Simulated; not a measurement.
# Alloy of AlN and SiC (15 of 48 Al sites, 15 of 48 N sites exchanged), 96 atoms

How does this alloy cell relax, and what gap do PBEsol and HSE06 give?

Method: density functional theory, PAW datasets, plane waves.

### Step 1. The system as built

96 atoms (15 Si, 33 Al, 33 N, 15 C); a = 9.306 Å, b = 10.746 Å, c = 10.007 Å, α = 90.00°, β = 90.00°, γ = 90.00°. All atoms were shaken off their sites by about 0.02 Å along each axis.

Plan of the steps: (2) PBEsol cell relaxation at the single k point (¼, ¼, ¼), on 1 × NVIDIA GB300 Max-Q with 8 threads of Arm Neoverse-V2; (3) HSE06 single point at the Γ point alone, on 1 × NVIDIA GB300 Max-Q with 8 threads of Arm Neoverse-V2.

### Step 2. PBEsol relaxation of the cell and the positions

Contents of in.yaml:

```yaml
crystal:
  lattice:
    - [9.306295, 0.000000, 0.000000]
    - [0.000000, 10.745984, 0.000000]
    - [0.000000, 0.000000, 10.006763]
  atoms:
    - { symbol: Si, position: [0.168086, 0.084106, 0.250254] }
    - { symbol: Si, position: [0.998287, 0.334176, 0.749552] }
    - { symbol: Si, position: [0.496702, 0.084695, 0.248581] }
    - { symbol: Si, position: [0.499338, 0.086436, 0.750013] }
    - { symbol: Si, position: [0.170042, 0.583176, 0.253073] }
    - { symbol: Si, position: [0.000285, 0.835557, 0.747639] }
    - { symbol: Si, position: [0.833796, 0.082367, 0.746776] }
    - { symbol: Si, position: [0.497887, 0.581550, 0.246708] }
    - { symbol: Si, position: [0.331574, 0.169688, 0.495900] }
    - { symbol: Si, position: [0.333330, 0.166772, 0.002722] }
    - { symbol: Si, position: [0.165321, 0.415880, 0.998868] }
    - { symbol: Si, position: [0.662452, 0.167702, 0.998556] }
    - { symbol: Si, position: [0.333615, 0.665957, 0.499672] }
    - { symbol: Si, position: [0.834697, 0.417986, 0.998418] }
    - { symbol: Si, position: [0.832378, 0.918684, 0.998821] }
    - { symbol: Al, position: [0.166048, 0.084280, 0.746782] }
    - { symbol: Al, position: [0.003229, 0.334640, 0.245354] }
    - { symbol: Al, position: [0.336051, 0.329250, 0.248409] }
    - { symbol: Al, position: [0.331947, 0.334645, 0.748764] }
    - { symbol: Al, position: [0.170069, 0.586615, 0.748843] }
    - { symbol: Al, position: [0.001223, 0.836468, 0.248819] }
    - { symbol: Al, position: [0.831189, 0.083791, 0.253265] }
    - { symbol: Al, position: [0.666673, 0.333051, 0.249936] }
    - { symbol: Al, position: [0.668222, 0.330251, 0.747741] }
    - { symbol: Al, position: [0.500453, 0.587285, 0.748287] }
    - { symbol: Al, position: [0.332663, 0.834293, 0.247955] }
    - { symbol: Al, position: [0.335742, 0.833933, 0.749066] }
    - { symbol: Al, position: [0.834762, 0.585311, 0.250345] }
    - { symbol: Al, position: [0.834087, 0.581505, 0.748266] }
    - { symbol: Al, position: [0.664397, 0.833005, 0.248563] }
    - { symbol: Al, position: [0.665926, 0.833205, 0.749581] }
    - { symbol: Al, position: [0.000312, 0.165137, 0.497862] }
    - { symbol: Al, position: [0.998603, 0.164363, 0.999968] }
    - { symbol: Al, position: [0.167997, 0.416792, 0.501500] }
    - { symbol: Al, position: [0.003273, 0.665303, 0.501932] }
    - { symbol: Al, position: [0.002642, 0.662978, 0.996430] }
    - { symbol: Al, position: [0.666173, 0.170629, 0.497699] }
    - { symbol: Al, position: [0.498264, 0.417021, 0.500001] }
    - { symbol: Al, position: [0.498170, 0.416014, 0.998414] }
    - { symbol: Al, position: [0.336044, 0.667733, 0.997245] }
    - { symbol: Al, position: [0.165420, 0.915268, 0.498718] }
    - { symbol: Al, position: [0.165273, 0.915309, 0.000041] }
    - { symbol: Al, position: [0.833591, 0.417380, 0.498690] }
    - { symbol: Al, position: [0.667277, 0.663648, 0.501381] }
    - { symbol: Al, position: [0.670266, 0.666430, 0.998977] }
    - { symbol: Al, position: [0.499659, 0.917158, 0.493796] }
    - { symbol: Al, position: [0.497232, 0.918786, 0.998392] }
    - { symbol: Al, position: [0.834524, 0.918146, 0.500099] }
    - { symbol: N, position: [0.002477, 0.164530, 0.188662] }
    - { symbol: N, position: [0.000761, 0.167103, 0.686286] }
    - { symbol: N, position: [0.334308, 0.165550, 0.182781] }
    - { symbol: N, position: [0.163699, 0.414538, 0.691067] }
    - { symbol: N, position: [0.998033, 0.666579, 0.690784] }
    - { symbol: N, position: [0.666707, 0.168619, 0.687135] }
    - { symbol: N, position: [0.499002, 0.417396, 0.189718] }
    - { symbol: N, position: [0.333744, 0.666719, 0.185855] }
    - { symbol: N, position: [0.332744, 0.665721, 0.690718] }
    - { symbol: N, position: [0.165769, 0.914243, 0.690874] }
    - { symbol: N, position: [0.836640, 0.411035, 0.192376] }
    - { symbol: N, position: [0.834134, 0.418182, 0.692229] }
    - { symbol: N, position: [0.664636, 0.668278, 0.188329] }
    - { symbol: N, position: [0.504436, 0.917354, 0.190277] }
    - { symbol: N, position: [0.498469, 0.918469, 0.690787] }
    - { symbol: N, position: [0.835271, 0.913960, 0.685855] }
    - { symbol: N, position: [0.167715, 0.080711, 0.439999] }
    - { symbol: N, position: [0.167662, 0.081145, 0.935142] }
    - { symbol: N, position: [0.001836, 0.333876, 0.438710] }
    - { symbol: N, position: [0.499378, 0.085239, 0.440402] }
    - { symbol: N, position: [0.494331, 0.084308, 0.937582] }
    - { symbol: N, position: [0.333013, 0.332876, 0.439264] }
    - { symbol: N, position: [0.336180, 0.336538, 0.940276] }
    - { symbol: N, position: [0.165289, 0.582498, 0.440399] }
    - { symbol: N, position: [0.163856, 0.581705, 0.939701] }
    - { symbol: N, position: [0.000824, 0.833432, 0.440201] }
    - { symbol: N, position: [0.001111, 0.832159, 0.937588] }
    - { symbol: N, position: [0.834622, 0.082066, 0.438114] }
    - { symbol: N, position: [0.832876, 0.084865, 0.941349] }
    - { symbol: N, position: [0.665968, 0.330498, 0.938239] }
    - { symbol: N, position: [0.499899, 0.584792, 0.437626] }
    - { symbol: N, position: [0.334098, 0.834765, 0.939647] }
    - { symbol: N, position: [0.662992, 0.832978, 0.440463] }
    - { symbol: C, position: [0.334124, 0.168633, 0.687076] }
    - { symbol: C, position: [0.164311, 0.416449, 0.189665] }
    - { symbol: C, position: [0.003646, 0.665880, 0.188537] }
    - { symbol: C, position: [0.666944, 0.164642, 0.189445] }
    - { symbol: C, position: [0.499727, 0.416526, 0.687721] }
    - { symbol: C, position: [0.168436, 0.916114, 0.187163] }
    - { symbol: C, position: [0.671348, 0.663692, 0.690385] }
    - { symbol: C, position: [0.835207, 0.915961, 0.189155] }
    - { symbol: C, position: [0.001576, 0.334157, 0.938742] }
    - { symbol: C, position: [0.669819, 0.333867, 0.439284] }
    - { symbol: C, position: [0.498614, 0.583778, 0.943738] }
    - { symbol: C, position: [0.333491, 0.831918, 0.440680] }
    - { symbol: C, position: [0.829461, 0.581279, 0.437493] }
    - { symbol: C, position: [0.834266, 0.585185, 0.939605] }
    - { symbol: C, position: [0.667830, 0.832120, 0.942533] }
  symmetry: { detect: false }
kpoints:
  mp_grid: { grid: [1, 1, 1], shift: [0.25, 0.25, 0.25] }
hamiltonian:
  xc: pbesol
scf:
  occupations: { method: fermi_dirac, width: 0.01 }
relax:
  f_tol: 0.03
  max_steps: 80
  escape_saddle: false
  adjacent_minimum: "off"
  cell: { fix: [alpha, beta, gamma] }
output:
  forces: true
  eigenvalues: true
  populations: true
```

The run is started by

```bash
> dft run in.yaml --threads 8 --pin off --max-ram 76000MiB --runs-dir r --events-out ev --progress --plain --backend cuda --devices 0,
```

From the report of the run (the log itself wasn't saved):

```
                           item             value
                    plane waves             19715
                       k points                 1
                          bands               288
                      electrons               384
SCF iterations of the last step                 5
               free energy (eV)       -42908.4813
        E at zero smearing (eV)       -42908.4813
              Fermi energy (eV)            10.432
           largest force (eV/Å)  0.009 on atom 45
                 pressure (GPa)              0.03
```

Run time: 14 s. Hardware: 1 × NVIDIA GB300 Max-Q with 8 threads of Arm Neoverse-V2, shared host; peak host memory 2 GiB.

Step by step (solves on a freshly chosen basis count as rows, and their energies jump a little):

```csv
accepted step,energy change (eV),largest force component (eV/Å),SCF cycles,pressure (GPa)
1,0.000,4.295,8,2.47
2,-8.356,2.408,6,0.02
3,-11.740,0.543,7,-0.89
4,-11.950,0.045,10,0.01
5,-11.952,0.008,6,0.00
6,-11.981,0.008,5,0.03
```

Largest shifts, less the median shift:

| atom | shift (Å) | dx | dy | dz |
| --- | --- | --- | --- | --- |
| N54 | 0.230 | 0.022 | -0.206 | 0.100 |
| N71 | 0.202 | -0.134 | -0.120 | 0.092 |
| N64 | 0.194 | 0.101 | 0.149 | 0.072 |
| N68 | 0.190 | -0.119 | 0.000 | -0.149 |
| N75 | 0.187 | -0.082 | 0.128 | -0.109 |
| N79 | 0.183 | -0.140 | -0.018 | -0.116 |
| C88 | 0.179 | -0.092 | 0.123 | -0.092 |
| N53 | 0.175 | 0.059 | 0.162 | 0.028 |

|  | before | after | change |
| --- | --- | --- | --- |
| a (Å) | 9.306 | 9.338 | +0.35 % |
| b (Å) | 10.746 | 10.804 | +0.54 % |
| c (Å) | 10.007 | 10.012 | +0.05 % |
| volume (Å³/atom) | 10.424 | 10.522 | +0.94 % |

Bond lengths by pair after relaxation (within a distance cut, which drops stretched bonds):

| pair | count | mean (Å) | spread (Å) | least | most |
| --- | --- | --- | --- | --- | --- |
| Al–C | 45 | 1.921 | 0.042 | 1.838 | 2.024 |
| Al–N | 87 | 1.951 | 0.062 | 1.829 | 2.124 |
| C–Si | 15 | 1.816 | 0.042 | 1.751 | 1.898 |
| N–Si | 45 | 1.816 | 0.056 | 1.719 | 1.992 |

At the single k point (¼, ¼, ¼) the filled levels end at 9.278 eV and the empty ones begin at 11.586 eV, a spacing of 2.31 eV.

### Step 3. Single point with HSE06

Contents of in.yaml:

```yaml
crystal:
  lattice:
    - [9.338427, 0.000000, 0.000000]
    - [0.000000, 10.803740, 0.000000]
    - [0.000000, 0.000000, 10.012146]
  atoms:
    - { symbol: Si, position: [0.166254, 0.081864, 0.249247] }
    - { symbol: Si, position: [0.996881, 0.335547, 0.753789] }
    - { symbol: Si, position: [0.499659, 0.078412, 0.244401] }
    - { symbol: Si, position: [0.497901, 0.083709, 0.746518] }
    - { symbol: Si, position: [0.170288, 0.584937, 0.251370] }
    - { symbol: Si, position: [0.998890, 0.835261, 0.748810] }
    - { symbol: Si, position: [0.833401, 0.080891, 0.751403] }
    - { symbol: Si, position: [0.497671, 0.582990, 0.245280] }
    - { symbol: Si, position: [0.335846, 0.167559, 0.495330] }
    - { symbol: Si, position: [0.328924, 0.169128, 0.998710] }
    - { symbol: Si, position: [0.165120, 0.420645, 0.004744] }
    - { symbol: Si, position: [0.666425, 0.166742, 0.000189] }
    - { symbol: Si, position: [0.336587, 0.664380, 0.499138] }
    - { symbol: Si, position: [0.836731, 0.417344, 0.999847] }
    - { symbol: Si, position: [0.830183, 0.912084, 0.004794] }
    - { symbol: Al, position: [0.166565, 0.081521, 0.750542] }
    - { symbol: Al, position: [0.000459, 0.338820, 0.250501] }
    - { symbol: Al, position: [0.340271, 0.336790, 0.249039] }
    - { symbol: Al, position: [0.330484, 0.332135, 0.748891] }
    - { symbol: Al, position: [0.164814, 0.581300, 0.747640] }
    - { symbol: Al, position: [0.004689, 0.835251, 0.254010] }
    - { symbol: Al, position: [0.834649, 0.080975, 0.251532] }
    - { symbol: Al, position: [0.667772, 0.334972, 0.252344] }
    - { symbol: Al, position: [0.668063, 0.334447, 0.742572] }
    - { symbol: Al, position: [0.502716, 0.584468, 0.753539] }
    - { symbol: Al, position: [0.331837, 0.833619, 0.258246] }
    - { symbol: Al, position: [0.332925, 0.829982, 0.740021] }
    - { symbol: Al, position: [0.837375, 0.583436, 0.246064] }
    - { symbol: Al, position: [0.826727, 0.586407, 0.745528] }
    - { symbol: Al, position: [0.667611, 0.834885, 0.244475] }
    - { symbol: Al, position: [0.666081, 0.833130, 0.753257] }
    - { symbol: Al, position: [0.996585, 0.169920, 0.496329] }
    - { symbol: Al, position: [0.004308, 0.167155, 0.005544] }
    - { symbol: Al, position: [0.166563, 0.412391, 0.495369] }
    - { symbol: Al, position: [0.001319, 0.670792, 0.494426] }
    - { symbol: Al, position: [0.998786, 0.660684, 0.001169] }
    - { symbol: Al, position: [0.667496, 0.164922, 0.493675] }
    - { symbol: Al, position: [0.503840, 0.414615, 0.504042] }
    - { symbol: Al, position: [0.503066, 0.419553, 0.994620] }
    - { symbol: Al, position: [0.330601, 0.665335, 0.000506] }
    - { symbol: Al, position: [0.167277, 0.915911, 0.498360] }
    - { symbol: Al, position: [0.166181, 0.915518, 0.002209] }
    - { symbol: Al, position: [0.834652, 0.417406, 0.498401] }
    - { symbol: Al, position: [0.669272, 0.668161, 0.492373] }
    - { symbol: Al, position: [0.663130, 0.666574, 0.997963] }
    - { symbol: Al, position: [0.501735, 0.913701, 0.500276] }
    - { symbol: Al, position: [0.494705, 0.912343, 0.999810] }
    - { symbol: Al, position: [0.833944, 0.914598, 0.494645] }
    - { symbol: N, position: [0.012719, 0.166582, 0.196167] }
    - { symbol: N, position: [0.988958, 0.168726, 0.696748] }
    - { symbol: N, position: [0.335593, 0.161066, 0.182318] }
    - { symbol: N, position: [0.152418, 0.409041, 0.688778] }
    - { symbol: N, position: [0.005110, 0.680878, 0.693842] }
    - { symbol: N, position: [0.669727, 0.148896, 0.697407] }
    - { symbol: N, position: [0.502788, 0.425099, 0.191374] }
    - { symbol: N, position: [0.335392, 0.662021, 0.197310] }
    - { symbol: N, position: [0.326383, 0.662009, 0.676959] }
    - { symbol: N, position: [0.153416, 0.915916, 0.694919] }
    - { symbol: N, position: [0.832473, 0.410006, 0.176737] }
    - { symbol: N, position: [0.845932, 0.407137, 0.693024] }
    - { symbol: N, position: [0.651904, 0.663479, 0.198373] }
    - { symbol: N, position: [0.493722, 0.924480, 0.191244] }
    - { symbol: N, position: [0.501162, 0.930328, 0.694197] }
    - { symbol: N, position: [0.846838, 0.927091, 0.693320] }
    - { symbol: N, position: [0.175539, 0.092011, 0.433021] }
    - { symbol: N, position: [0.177101, 0.088091, 0.941485] }
    - { symbol: N, position: [0.003858, 0.330612, 0.438959] }
    - { symbol: N, position: [0.487349, 0.084570, 0.425819] }
    - { symbol: N, position: [0.493744, 0.098647, 0.932115] }
    - { symbol: N, position: [0.331746, 0.320902, 0.437783] }
    - { symbol: N, position: [0.322537, 0.324725, 0.949711] }
    - { symbol: N, position: [0.181246, 0.581801, 0.438454] }
    - { symbol: N, position: [0.168619, 0.573242, 0.935445] }
    - { symbol: N, position: [0.001726, 0.839114, 0.446603] }
    - { symbol: N, position: [0.993093, 0.843334, 0.926924] }
    - { symbol: N, position: [0.836016, 0.081326, 0.442907] }
    - { symbol: N, position: [0.829184, 0.083941, 0.932674] }
    - { symbol: N, position: [0.678275, 0.320657, 0.941951] }
    - { symbol: N, position: [0.485605, 0.582478, 0.426334] }
    - { symbol: N, position: [0.326542, 0.833857, 0.932777] }
    - { symbol: N, position: [0.666466, 0.842137, 0.434582] }
    - { symbol: C, position: [0.338335, 0.158293, 0.678629] }
    - { symbol: C, position: [0.173216, 0.424324, 0.187833] }
    - { symbol: C, position: [0.017756, 0.667112, 0.192839] }
    - { symbol: C, position: [0.654743, 0.161715, 0.179958] }
    - { symbol: C, position: [0.495661, 0.414310, 0.695738] }
    - { symbol: C, position: [0.172142, 0.928297, 0.193637] }
    - { symbol: C, position: [0.662229, 0.674356, 0.681437] }
    - { symbol: C, position: [0.838782, 0.917504, 0.182274] }
    - { symbol: C, position: [0.004140, 0.335715, 0.938359] }
    - { symbol: C, position: [0.668379, 0.329170, 0.442299] }
    - { symbol: C, position: [0.493220, 0.584444, 0.945125] }
    - { symbol: C, position: [0.334981, 0.824220, 0.452425] }
    - { symbol: C, position: [0.839249, 0.582486, 0.437767] }
    - { symbol: C, position: [0.832118, 0.573147, 0.941959] }
    - { symbol: C, position: [0.671078, 0.844779, 0.944304] }
kpoints:
  mp_grid: { grid: [1, 1, 1] }
hamiltonian:
  xc: hse06
scf:
  occupations: { method: fermi_dirac, width: 0.01 }
output:
  forces: true
  eigenvalues: true
  populations: true
  eigenstates: { kpoints: [[0, 0, 0]], e_range: [-6.0, 6.0], localisation: true }
```

The run is started by

```bash
> dft run in.yaml --threads 8 --pin off --max-ram 76000MiB --runs-dir r --events-out ev --progress --plain --backend cuda --devices 0,
```

The log of this run was not kept. Its report gave:

```csv
item,value
plane waves,19715
k points,1
bands,288
electrons,384
SCF iterations,18
outer exchange loops,2
free energy (eV),-43810.4531
E at zero smearing (eV),-43810.4531
Fermi energy (eV),10.357
largest force (eV/Å),0.271 on atom 60
```

It took 23 s on 1 × NVIDIA GB300 Max-Q with 8 threads of Arm Neoverse-V2, shared host; peak host memory 3.8 GiB.

Spacing of the frontier levels at the Γ point alone: 3.10 eV (8.808 to 11.905 eV).

The states next to the gap (eigenstates.tsv), from the top filled level:

```
level (eV)  spin  filling  atoms sharing it  main element  its share  largest atom
     -0.47  both     2.00              11.7             C       0.64    C95 (0.19)
     -0.29  both     2.00              10.4             C       0.64    C92 (0.22)
      0.00  both     2.00               9.1             C       0.66    C88 (0.21)
      3.10  both     0.00              28.4             N       0.35             –
      3.21  both     0.00              54.6             N       0.43             –
      3.33  both     0.00              55.9            Al       0.32             –
      3.39  both     0.00              68.3            Al       0.34             –
      3.59  both     0.00              41.7             N       0.33             –
```

The largest force by HSE06 is 0.27 eV/Å, on N60: the geometry is not this level's minimum.

### Step 4. What came out

```
             level        time   k points  top filled to lowest empty (eV)
PBEsol, relaxation  14 s (GPU)  (¼, ¼, ¼)                             2.31
             HSE06  23 s (GPU)          Γ                             3.10
```

| quantity | value |
| --- | --- |
| relaxation | 6 recorded steps, 11.98 eV gained |
| largest shift | 0.23 Å (N54) |
| relaxed cell | a = 9.338 Å, b = 10.804 Å, c = 10.012 Å, α = 90.00°, β = 90.00°, γ = 90.00° |
| mean bonds | Al–C 1.921, Al–N 1.951, C–Si 1.816, N–Si 1.816 Å |

The relaxation lowers the energy by 11.98 eV; the largest shift is 0.23 Å (N54), while the volume changes by +0.9 %. The mean lengths of the listed bonds run from N–Si 1.82 Å to Al–N 1.95 Å. The relaxation ran on other k points, so part of any difference from the later rows can come from the mesh. With one k point the spacing samples only the states that fold onto it, so it can exceed the gap over the zone.
